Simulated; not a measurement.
**In2Au: from a guess to a relaxed structure**

The task: take a trial cell of In2Au to zero force and stress.

Computed with an electronic-structure code (DFT PBE, scalar-relativistic, plane waves, PAW, unless a step's input says otherwise).

## (1) The system as given

It takes space group P4/mmm (No. 123, tetragonal). The conventional cell has a = 5.610 Å, b = 5.610 Å, c = 4.821 Å, α = 90.00°, β = 90.00°, γ = 90.00°. In (site symmetry mmm) has 2 Au at 2.80 Å as nearest neighbours. Au (site symmetry 4/mmm) has 4 In at 2.80 Å as nearest neighbours.

Coordinates:

```xyz
3
Lattice="5.6096 0.0000 0.0000 0.0000 5.6096 0.0000 0.0000 0.0000 4.8215" Properties=species:S:1:pos:R:3 pbc="T T T"
In    0.0000    2.8048    0.0000
In    2.8048    0.0000    0.0000
Au    2.8048    2.8048    0.0000
```

Recipe of the guess: random cell by space group and Wyckoff sites (P4/mmm, No. 123). Its size is a rough estimate.

## (2) Probe: one point on a coarse mesh

input.yaml reads:

```yaml
crystal:
  lattice:
    - [5.60963026, 0.0, 0.0]
    - [0.0, 5.60963026, 0.0]
    - [0.0, 0.0, 4.82147758]
  atoms:
    - { symbol: In, position: [0.0, 0.5, 0.0] }
    - { symbol: In, position: [0.5, 0.0, 0.0] }
    - { symbol: Au, position: [0.5, 0.5, 0.0] }
basis:
  ecutwfc: 420
kpoints:
  mp_grid: { grid: [4, 4, 4] }
hamiltonian:
  xc: pbe
scf:
  occupations: { method: gaussian, width: 0.1 }
  lower_state_search: "off"
output:
  forces: true
  stress: true
  eigenvalues: true
```

Launch:

```sh
$ dft run input.yaml --threads 1 --pin off --max-ram 2560MiB --backend cpu --events-out ev --progress --plain --runs-dir out
```

Output, shortened:

```text
Warning: RAYON_NUM_THREADS=1 ignored (pool sized by the plan → 1); use --threads N
[...]
Pseudopotentials: kind: paw
Pseudopotential: In, paw, valence charge 13, recommended cutoff 420 eV (normal), In.paw
Pseudopotential: Au, paw, valence charge 19, recommended cutoff 420 eV (normal), Au.paw
Functional definition: PBE
[...]
Crystal: 3 atoms, lattice volume = 151.722 Å³
Basis set: ecut = 420 eV, 3005 PW (Γ), exchange–correlation on 80×80×72 points (8 copies of the dense FFT grid, shifted against one another)
Bands: 27, of which v1, the nominal top of the filled ones, is band 23 counted from 1 (22 counted from 0)
Symmetry: 16 space group operations
Space group: P4/mmm (ITA 123), of the structure as read, at distance tolerance 5.3e-5 Å
[...]
SCF iter   8: F=-24343.713263 eV  HF=-24343.713263 eV  |F-HF|=1.63e-8  |Δ(HF+E_count)|=   3.75e-8  Δρ=2.87e-6  dr2=2.02e-8  ethr=2.22e-10  ⟨swp⟩=6.0  Hψ=1929  notcnv=0
[...]
SCF converged after 8 iterations
Free energy (F): -24343.713263 eV
[...]
E sigma→0 (E₀):  -24343.704352 eV
Entropy (-TS):   -0.017822 eV (-5.941 meV/atom)
Fermi energy:    4.044964 eV
[...]
--- Forces (eV/Å), atoms counted from 1 ---
  atom   1  In     0.00000000    -0.00000000     0.00000000
  atom   2  In     0.00000000     0.00000000     0.00000000
  atom   3  Au     0.00000000    -0.00000000     0.00000000
[...]
--- Stress (GPa, compression-positive) ---
       -2.438092       0.000000       0.000000
        0.000000      -2.438092       0.000000
        0.000000       0.000000      -1.292236
  P = ⅓ Tr σ = -2.0561 GPa (-20.561 kbar)
--- Band table (eV; the first three rows and the last of 18) ---
[... band rows left out ...]
[...]
```

It took 2.5 s on 1 thread of Intel Xeon Platinum 8559C (Emerald Rapids), shared host; peak memory 0.46 GiB.

Read-out: pressure -2.1 GPa, largest force 0.00 eV/Å, gap on this mesh none (metal). A guess like this is first relaxed loosely on the coarse mesh.

## (3) Rough relaxation on the coarse mesh

Changes to input.yaml since step 2:

```diff
@@ -22 +22,6 @@
   eigenvalues: true
+relax:
+  adjacent_minimum: "off"
+  f_tol: 0.04
+  max_steps: 70
+  cell: { stress_tol: 0.4 }
```

Launch:

```sh
$ dft run input.yaml --threads 1 --pin off --max-ram 2560MiB --backend cpu --events-out ev --progress --plain --runs-dir out
```

Output:

```text
Warning: RAYON_NUM_THREADS=1 ignored (pool sized by the plan → 1); use --threads N
Engine: dft, x86_64-unknown-linux-gnu
Pseudopotentials: kind: paw
Pseudopotential: In, paw, valence charge 13, recommended cutoff 420 eV (normal), In.paw
Pseudopotential: Au, paw, valence charge 19, recommended cutoff 420 eV (normal), Au.paw
Functional definition: PBE
  parameter kappa = 0.804
  parameter beta = 0.06672455060314922
  exchange = pbe_x(kappa = kappa, mu = beta*pi^2/3)
  correlation = pbe_c(beta = beta)
Crystal: 3 atoms, lattice volume = 151.722 Å³
Basis set: ecut = 420 eV, 3005 PW (Γ), exchange–correlation on 80×80×72 points (8 copies of the dense FFT grid, shifted against one another)
Bands: 27, of which v1, the nominal top of the filled ones, is band 23 counted from 1 (22 counted from 0)
Symmetry: 16 space group operations
Space group: P4/mmm (ITA 123), of the structure as read, at distance tolerance 5.3e-5 Å
k-points: 18 of 64
Non-local potential: In, projectors of the file, l = 0: 2, l = 1: 2, l = 2: 2, l = 3: 2
Non-local potential: Au, projectors of the file, l = 0: 3, l = 1: 2, l = 2: 2, l = 3: 1
PAW form: soft (Blöchl's): semilocal exchange-correlation on the pseudo side does not see the compensation charge
PAW one-centre angular grid: In, 590 points (default); XC on 64 Gauss nodes
PAW one-centre angular grid: Au, 590 points (default); XC on 64 Gauss nodes
Initial density: superposition of atomic densities (neutral atoms: chi_scale 0, normalization atom), corrected by the library's trained network
Initial wavefunctions: pseudopotential atomic-orbital guess
Functional: x = pbe(κ = 0.804, μ = 0.2195149727645171), c = pbe(β = 0.06672455060314922)
SCF iter   1: F=—  HF=-24343.728846 eV  |F-HF|=—  |Δ(HF+E_count)|=         —  Δρ=3.85e-3  dr2=7.17e-2  ethr=1.77e-3  ⟨swp⟩=6.4  Hψ=2066  notcnv=0
preconditioner: auto → LDOS  [metal: Δε(μ)=0.013 eV  Ē_g=11.728 eV  σ=0.100 eV  W_gap=0.07  n_scr=26 (ndim 8)  ℏωp=18.3 eV  f_vac=0.286  D(μ)=3.05/eV (n_scr^D=18)  β→1.0]
SCF iter   2: F=—  HF=-24343.714087 eV  |F-HF|=—  |Δ(HF+E_count)|=   1.48e-2  Δρ=2.45e-3  dr2=1.64e-2  ethr=1.59e-4  ⟨swp⟩=2.3  Hψ=886  notcnv=0  defer=1
SCF iter   3: F=—  HF=-24343.714186 eV  |F-HF|=—  |Δ(HF+E_count)|=   9.96e-5  Δρ=1.56e-3  dr2=3.90e-3  ethr=3.63e-5  ⟨swp⟩=2.0  Hψ=874  notcnv=0  defer=1
SCF iter   4: F=—  HF=-24343.713325 eV  |F-HF|=—  |Δ(HF+E_count)|=   8.61e-4  Δρ=3.97e-4  dr2=4.49e-4  ethr=8.67e-6  ⟨swp⟩=2.1  Hψ=876  notcnv=0  defer=1
SCF iter   5: F=—  HF=-24343.713287 eV  |F-HF|=—  |Δ(HF+E_count)|=   3.85e-5  Δρ=8.33e-5  dr2=1.66e-5  ethr=9.97e-7  ⟨swp⟩=2.0  Hψ=632  notcnv=0  defer=1
SCF iter   6: F=—  HF=-24343.713263 eV  |F-HF|=—  |Δ(HF+E_count)|=   2.35e-5  Δρ=4.77e-5  dr2=3.22e-6  ethr=3.68e-8  ⟨swp⟩=2.0  Hψ=826  notcnv=0  defer=1
SCF iter   7: F=—  HF=-24343.713263 eV  |F-HF|=—  |Δ(HF+E_count)|=   3.45e-7  Δρ=8.46e-6  dr2=2.27e-7  ethr=7.15e-9  ⟨swp⟩=2.0  Hψ=819  notcnv=0  defer=1
SCF iter   8: F=-24343.713263 eV  HF=-24343.713263 eV  |F-HF|=1.63e-8  |Δ(HF+E_count)|=   3.75e-8  Δρ=2.87e-6  dr2=2.02e-8  ethr=2.22e-10  ⟨swp⟩=6.0  Hψ=1929  notcnv=0
SCF 1 converged in 8 iterations: F = -24343.713263 eV  dr2 = 2.02e-8
relax step   1: F+E_penalty+E_count = -24343.71326306 eV  Δ(F+E_penalty+E_count) = +0.000e0 eV  max|allowed force component| = 5.778e-29 eV/Å  Δτ_max = 0.0000 Å  P = -2.056 GPa  Ω = 151.722 Å³  (8 SCF iters, dr2 threshold 1.00e-7 eV, accepted)
Crystal: 3 atoms, lattice volume = 137.382 Å³
Basis set: ecut = 420 eV, 2643 PW (Γ), exchange–correlation on 80×80×72 points (8 copies of the dense FFT grid, shifted against one another)
Initial density: handed on by an earlier stage of this run
Initial wavefunctions: those handed on with the density
iter 1 solved again at ethr=5.79e-4 eV; its pass at ethr=3.10e-3 eV (dr2=2.60e-1 eV) is discarded
SCF iter   1: F=—  HF=-24343.955212 eV  |F-HF|=—  |Δ(HF+E_count)|=         —  Δρ=9.77e-3  dr2=2.74e-1  ethr=5.79e-4  ⟨swp⟩=1.0  Hψ=2575  notcnv=0
preconditioner: auto → LDOS  [metal: Δε(μ)=0.049 eV  Ē_g=11.861 eV  σ=0.100 eV  W_gap=0.26  n_scr=26 (ndim 8)  ℏωp=19.3 eV  f_vac=0.255  D(μ)=2.45/eV (n_scr^D=18)  β→1.0]
SCF iter   2: F=—  HF=-24343.908568 eV  |F-HF|=—  |Δ(HF+E_count)|=   4.66e-2  Δρ=6.66e-3  dr2=5.42e-2  ethr=5.79e-4  ⟨swp⟩=2.0  Hψ=704  notcnv=0
SCF iter   3: F=—  HF=-24343.899062 eV  |F-HF|=—  |Δ(HF+E_count)|=   9.51e-3  Δρ=2.09e-3  dr2=9.41e-3  ethr=1.20e-4  ⟨swp⟩=2.1  Hψ=1085  notcnv=0  defer=1
SCF iter   4: F=—  HF=-24343.897255 eV  |F-HF|=—  |Δ(HF+E_count)|=   1.81e-3  Δρ=4.50e-4  dr2=6.32e-4  ethr=2.09e-5  ⟨swp⟩=2.0  Hψ=586  notcnv=0  defer=1
SCF iter   5: F=—  HF=-24343.897184 eV  |F-HF|=—  |Δ(HF+E_count)|=   7.08e-5  Δρ=1.28e-4  dr2=3.34e-5  ethr=1.41e-6  ⟨swp⟩=2.0  Hψ=628  notcnv=0  defer=1
SCF iter   6: F=—  HF=-24343.897188 eV  |F-HF|=—  |Δ(HF+E_count)|=   3.48e-6  Δρ=3.89e-5  dr2=2.75e-6  ethr=7.43e-8  ⟨swp⟩=2.0  Hψ=818  notcnv=0  defer=1
SCF iter   7: F=-24343.897190 eV  HF=-24343.897190 eV  |F-HF|=8.92e-8  |Δ(HF+E_count)|=   2.44e-6  Δρ=8.55e-6  dr2=1.05e-7  ethr=6.67e-10  ⟨swp⟩=7.3  Hψ=2286  notcnv=0
SCF 2 converged in 7 iterations: F = -24343.897190 eV  dr2 = 1.05e-7
relax step   2: F+E_penalty+E_count = -24343.89719038 eV  Δ(F+E_penalty+E_count) = -1.839e-1 eV  max|allowed force component| = 8.020e-30 eV/Å  Δτ_max = 0.0000 Å  P = -2.131 GPa  Ω = 137.382 Å³  energy of the carried Pulay correction = +2.224e-3 eV  (7 SCF iters, dr2 threshold 3.00e-7 eV, accepted)
Crystal: 3 atoms, lattice volume = 124.226 Å³
Basis set: ecut = 420 eV, 2447 PW (Γ), exchange–correlation on 80×80×72 points (8 copies of the dense FFT grid, shifted against one another)
iter 1 solved again at ethr=3.91e-4 eV; its pass at ethr=3.10e-3 eV (dr2=1.76e-1 eV) is discarded
SCF iter   1: F=—  HF=-24344.087874 eV  |F-HF|=—  |Δ(HF+E_count)|=         —  Δρ=8.51e-3  dr2=1.77e-1  ethr=3.91e-4  ⟨swp⟩=1.0  Hψ=2965  notcnv=0
preconditioner: auto → LDOS  [metal: Δε(μ)=0.094 eV  Ē_g=12.149 eV  σ=0.100 eV  W_gap=0.46  n_scr=26 (ndim 8)  ℏωp=20.3 eV  f_vac=0.186  D(μ)=1.92/eV (n_scr^D=10)  β→1.0]
SCF iter   2: F=—  HF=-24344.056836 eV  |F-HF|=—  |Δ(HF+E_count)|=   3.10e-2  Δρ=5.74e-3  dr2=3.31e-2  ethr=3.91e-4  ⟨swp⟩=2.0  Hψ=711  notcnv=0
SCF iter   3: F=—  HF=-24344.049677 eV  |F-HF|=—  |Δ(HF+E_count)|=   7.16e-3  Δρ=1.67e-3  dr2=4.96e-3  ethr=7.35e-5  ⟨swp⟩=2.0  Hψ=1078  notcnv=0
SCF iter   4: F=—  HF=-24344.048620 eV  |F-HF|=—  |Δ(HF+E_count)|=   1.06e-3  Δρ=3.66e-4  dr2=3.20e-4  ethr=1.10e-5  ⟨swp⟩=2.0  Hψ=585  notcnv=0
SCF iter   5: F=—  HF=-24344.048567 eV  |F-HF|=—  |Δ(HF+E_count)|=   5.37e-5  Δρ=7.09e-5  dr2=6.83e-6  ethr=7.11e-7  ⟨swp⟩=2.0  Hψ=639  notcnv=0
SCF iter   6: F=—  HF=-24344.048570 eV  |F-HF|=—  |Δ(HF+E_count)|=   3.85e-6  Δρ=1.77e-5  dr2=2.79e-7  ethr=6.67e-10  ⟨swp⟩=5.8  Hψ=2603  notcnv=0
SCF iter   7: F=-24344.048571 eV  HF=-24344.048571 eV  |F-HF|=3.55e-9  |Δ(HF+E_count)|=   1.60e-7  Δρ=3.75e-6  dr2=3.84e-8  ethr=6.20e-10  ⟨swp⟩=2.9  Hψ=1747  notcnv=0
SCF 3 converged in 7 iterations: F = -24344.048571 eV  dr2 = 3.84e-8
relax step   3: F+E_penalty+E_count = -24344.04857065 eV  Δ(F+E_penalty+E_count) = -1.514e-1 eV  max|allowed force component| = 5.154e-29 eV/Å  Δτ_max = 0.0000 Å  P = -1.198 GPa  Ω = 124.226 Å³  energy of the carried Pulay correction = +4.626e-3 eV  (7 SCF iters, dr2 threshold 3.00e-7 eV, accepted)
[... from here on, the SCF cycles and remarks between the steps are left out ...]
relax step   4: F+E_penalty+E_count = -24344.13843334 eV  Δ(F+E_penalty+E_count) = -8.986e-2 eV  max|allowed force component| = 8.940e-30 eV/Å  Δτ_max = 0.0000 Å  P = -0.155 GPa  Ω = 115.181 Å³  energy of the carried Pulay correction = +6.517e-3 eV  (7 SCF iters, dr2 threshold 3.00e-7 eV, accepted)
relax step   5: F+E_penalty+E_count = -24344.26053152 eV  Δ(F+E_penalty+E_count) = -1.221e-1 eV  max|allowed force component| = 3.392e-29 eV/Å  Δτ_max = 0.0000 Å  P = -0.189 GPa  Ω = 109.800 Å³  energy of the carried Pulay correction = +7.733e-3 eV  (7 SCF iters, dr2 threshold 3.00e-7 eV, accepted)
relax step   6: F+E_penalty+E_count = -24344.43804841 eV  Δ(F+E_penalty+E_count) = -1.775e-1 eV  max|allowed force component| = 2.787e-29 eV/Å  Δτ_max = 0.0000 Å  P = -0.196 GPa  Ω = 104.657 Å³  energy of the carried Pulay correction = +8.994e-3 eV  (7 SCF iters, dr2 threshold 3.00e-7 eV, accepted)
relax step   7: F+E_penalty+E_count = -24344.62819177 eV  Δ(F+E_penalty+E_count) = -1.901e-1 eV  max|allowed force component| = 3.445e-29 eV/Å  Δτ_max = 0.0000 Å  P = -0.420 GPa  Ω = 99.551 Å³  energy of the carried Pulay correction = +1.036e-2 eV  (7 SCF iters, dr2 threshold 3.00e-7 eV, accepted)
relax step   8: F+E_penalty+E_count = -24344.69348452 eV  Δ(F+E_penalty+E_count) = -6.529e-2 eV  max|allowed force component| = 5.259e-29 eV/Å  Δτ_max = 0.0000 Å  P = +0.652 GPa  Ω = 93.966 Å³  energy of the carried Pulay correction = +1.201e-2 eV  (7 SCF iters, dr2 threshold 3.00e-7 eV, accepted)
relax step   9: F+E_penalty+E_count = -24344.67793260 eV  Δ(F+E_penalty+E_count) = +1.555e-2 eV  max|allowed force component| = 1.325e-28 eV/Å  Δτ_max = 0.0000 Å  P = -1.287 GPa  Ω = 99.906 Å³  energy of the carried Pulay correction = +1.019e-2 eV  (7 SCF iters, dr2 threshold 3.00e-7 eV, rejected (line search))
relax step  10: F+E_penalty+E_count = -24344.69810231 eV  Δ(F+E_penalty+E_count) = -4.618e-3 eV  max|allowed force component| = 3.839e-29 eV/Å  Δτ_max = 0.0000 Å  P = -0.011 GPa  Ω = 95.724 Å³  energy of the carried Pulay correction = +1.146e-2 eV  (8 SCF iters, accepted)
Basis set: ecut = 420 eV, 1855 PW (Γ), exchange–correlation on 80×80×48 points (8 copies of the dense FFT grid, shifted against one another)
Initial wavefunctions: pseudopotential atomic-orbital guess (no wavefunctions were taken with the density)
iter 1 solved again at ethr=1.14e-7 eV; its pass at ethr=3.10e-3 eV (dr2=5.13e-5 eV) is discarded
SCF iter   1: F=—  HF=-24344.694186 eV  |F-HF|=—  |Δ(HF+E_count)|=         —  Δρ=3.32e-4  dr2=1.63e-5  ethr=1.14e-7  ⟨swp⟩=3.4  Hψ=3400  notcnv=0
preconditioner: auto → LDOS  [insulator: Δε(μ)=0.108 eV  Ē_g=12.530 eV  σ=0.100 eV  W_gap=0.55  n_scr=22 (ndim 8)  ℏωp=23.1 eV  f_vac=0.109  D(μ)=2.35/eV (n_scr^D=10)  ε∞_Penn≈4.4  β→1.0]
SCF iter   2: F=—  HF=-24344.694220 eV  |F-HF|=—  |Δ(HF+E_count)|=   3.43e-5  Δρ=9.42e-5  dr2=5.37e-6  ethr=3.62e-8  ⟨swp⟩=2.0  Hψ=894  notcnv=0
SCF iter   3: F=—  HF=-24344.694225 eV  |F-HF|=—  |Δ(HF+E_count)|=   4.85e-6  Δρ=2.90e-5  dr2=5.86e-7  ethr=1.19e-8  ⟨swp⟩=2.2  Hψ=883  notcnv=0
SCF iter   4: F=—  HF=-24344.694230 eV  |F-HF|=—  |Δ(HF+E_count)|=   4.77e-6  Δρ=5.91e-6  dr2=2.61e-8  ethr=1.30e-9  ⟨swp⟩=2.1  Hψ=767  notcnv=0
SCF iter   5: F=-24344.694230 eV  HF=-24344.694230 eV  |F-HF|=7.79e-10  |Δ(HF+E_count)|=   2.84e-9  Δρ=1.31e-6  dr2=1.07e-9  ethr=4.27e-12  ⟨swp⟩=3.3  Hψ=2101  notcnv=0
SCF 11 converged in 5 iterations: F = -24344.694230 eV  dr2 = 1.07e-9
relax step  11: F+E_penalty+E_count = -24344.69422965 eV  Δ(F+E_penalty+E_count) = +3.873e-3 eV  max|allowed force component| = 3.839e-29 eV/Å  Δτ_max = 0.0000 Å  P = -0.042 GPa  Ω = 95.724 Å³  stress off target by 1.04e-1 GPa  SCF on the basis re-selected at this cell (its energy is not comparable with the rows above)  (5 SCF iters)
basis re-selected at this cell: Δ(F+E_penalty+E_count) = +3.873e-3 eV, ΔP = -0.032 GPa vs the last step (what re-selecting the basis moved, of the pressure what is left beyond the Pulay correction that the steps carried, after the strain that the cell walked since its last selection, with what the two solves' SCF thresholds leave and, on support functions, any second-order correction that the steps lacked; it is no measure of the basis error at this ecutwfc). The dense FFT grid was sized anew with the basis: this SCF ran on 40×40×24 points, the steps before it on 40×40×36, so part of this shift can come from that change (see relax.cell in the input reference). This SCF's stress stands 1.04e-1 GPa from its target on what of the cell is left free (relax.cell.stress_tol is 4.00e-1 GPa) and its largest allowed force component is 3.84e-29 eV/Å (relax.f_tol is 4.00e-2 eV/Å): within both
SCF converged after 5 iterations
Free energy (F): -24344.694230 eV
Harris-Foulkes:  -24344.694230 eV  (|F-HF|=7.79e-10)
Internal energy: -24344.682473 eV  (E = F + TS)
E sigma→0 (E₀):  -24344.688352 eV
Entropy (-TS):   -0.011756 eV (-3.919 meV/atom)
Fermi energy:    8.147876 eV
--- Per-component energies (eV) ---
  E_band       = -539.759409
  E_kinetic    = 1085.864975
  E_local      = -6027.353938  (includes V_loc(G=0)·N_el)
  E_nonlocal   = 804.925628
  E_hartree    = 2514.899034
  E_xc         = -658.565452
  E_vxc        = -473.128549  (∫ρ·V_xc dr)
  E_paw        = -18010.909082  (= ΣΔE_a)
  E_vpaw       = -959.866651  (= ΣTr[D̂ρ^β])
  E_aug_tail   = 0.001437  (compensation charges beyond the density's cutoff)
  E_ewald      = -4053.545075
  E_smearing   = -0.011756  (= −TS)
  E_closure    = -0.000000  (closes the sum)
  Σ components = -24344.694230   (vs F -24344.694230, Δ=0.00e0)
--- Forces (eV/Å), atoms counted from 1 ---
  atom   1  In     0.00000000    -0.00000000     0.00000000
  atom   2  In     0.00000000     0.00000000     0.00000000
  atom   3  Au     0.00000000     0.00000000     0.00000000
  max |Σ_I F_I| component: 7.73e-29 eV/Å
--- Stress (GPa, compression-positive) ---
       -0.104427       0.000000       0.000000
        0.000000      -0.104427       0.000000
        0.000000       0.000000       0.081663
  P = ⅓ Tr σ = -0.0424 GPa (-0.424 kbar)
--- Band table (eV; the first three rows and the last of 18) ---
  k-point 0: bands = ["-97.2140", "-48.7515", "-48.7515", "-48.4380", "-6.5992", "-6.5536", "-6.4548", "-6.4087", "-6.3969", "-6.2997", "-6.2997", "-6.2307", "-6.1960", "-6.1960", "0.0747", "2.0392", "3.6918", "4.0830", "4.8714", "4.8714", "6.5237", "6.6544", "6.6544", "8.5238", "11.0475", "11.0475", "13.6067"]
  k-point 1: bands = ["-97.2137", "-48.7506", "-48.7506", "-48.4510", "-6.4453", "-6.4180", "-6.3963", "-6.3887", "-6.3741", "-6.3741", "-6.3625", "-6.2726", "-6.2726", "-6.2247", "0.9070", "2.5357", "4.1522", "4.3928", "4.3928", "4.4786", "6.8482", "7.6885", "7.6885", "9.0306", "10.2790", "11.9817", "11.9817"]
  k-point 2: bands = ["-97.2134", "-48.7496", "-48.7496", "-48.4641", "-6.4473", "-6.4473", "-6.4292", "-6.3838", "-6.3802", "-6.3470", "-6.3470", "-6.2443", "-6.2186", "-6.1697", "2.3116", "3.1739", "4.0576", "4.0576", "4.2234", "5.7740", "6.3008", "8.4630", "8.7379", "8.9512", "8.9512", "11.6278", "12.4704"]
  k-point 17: bands = ["-97.2134", "-48.7500", "-48.7500", "-48.4641", "-6.4654", "-6.4217", "-6.3662", "-6.3464", "-6.3464", "-6.3153", "-6.3101", "-6.3101", "-6.1589", "-6.1589", "3.5099", "3.6256", "3.6979", "3.6979", "3.8883", "5.1302", "5.1302", "7.3294", "8.2012", "8.2012", "9.3877", "9.4691", "11.9294"]
--- Relaxed structure (10 steps of the walk, 9 accepted, 1 SCFs on fresh bases) ---
  F+E_penalty+E_count = -24344.69422965 eV   max|allowed force component| = 3.839e-29 eV/Å   (the final SCF, on the basis selected at the relaxed cell)
  cell:  # Å, volume = 95.7242 Å³
    - [5.439612374692069, -4.051245016441537e-34, 0.0]
    - [-4.051245016441537e-34, 5.439612374692069, 0.0]
    - [0.0, 0.0, 3.235086998133172]
  atoms:
    - { symbol: In, position: [-9.471351028287964e-35, 0.5, 0.0] }
    - { symbol: In, position: [0.5, 1.4444934899627953e-35, 0.0] }
    - { symbol: Au, position: [0.5, 0.5, 0.0] }
```

It took 30 s on 1 thread of Intel Xeon Platinum 8559C (Emerald Rapids), shared host; peak memory 0.48 GiB.

Relaxation path:

| step | energy from step 1 (eV/cell) | largest force component (eV/Å) | pressure (GPa) | volume (Å³) |
| --- | --- | --- | --- | --- |
| 1 | 0.0000 | 0.0000 | -2.06 | 151.72 |
| 2 | -0.1839 | 0.0000 | -2.13 | 137.38 |
| 3 | -0.3353 | 0.0000 | -1.20 | 124.23 |
| 4 | -0.4252 | 0.0000 | -0.15 | 115.18 |
| 5 | -0.5473 | 0.0000 | -0.19 | 109.80 |
| 6 | -0.7248 | 0.0000 | -0.20 | 104.66 |
| 7 | -0.9149 | 0.0000 | -0.42 | 99.55 |
| 8 | -0.9802 | 0.0000 | 0.65 | 93.97 |
| 9 | -0.9647 | 0.0000 | -1.29 | 99.91 |
| 10 | -0.9848 | 0.0000 | -0.01 | 95.72 |
| 11 | -0.9810 | 0.0000 | -0.04 | 95.72 |

Step 1 is the start. Step 11 repeats the geometry before it on a plane-wave basis chosen anew for that cell, so its energy need not be comparable with the rows above. Step 9 was tried and not accepted.

|  | before | after | change |
| --- | --- | --- | --- |
| a (Å) | 5.610 | 5.440 | -3.0 % |
| b (Å) | 5.610 | 5.440 | -3.0 % |
| c (Å) | 4.821 | 3.235 | -32.9 % |
| volume (Å³/atom) | 50.57 | 31.91 | -36.9 % |
| shortest distance (Å) | 2.805 | 2.720 | -3.0 % |
| space group (0.01 Å) | P4/mmm | P4/mmm | same |

Forces and stress were held to the start's 16 operations: a distortion of lower symmetry was not tested.

[end of part 1 of 4]
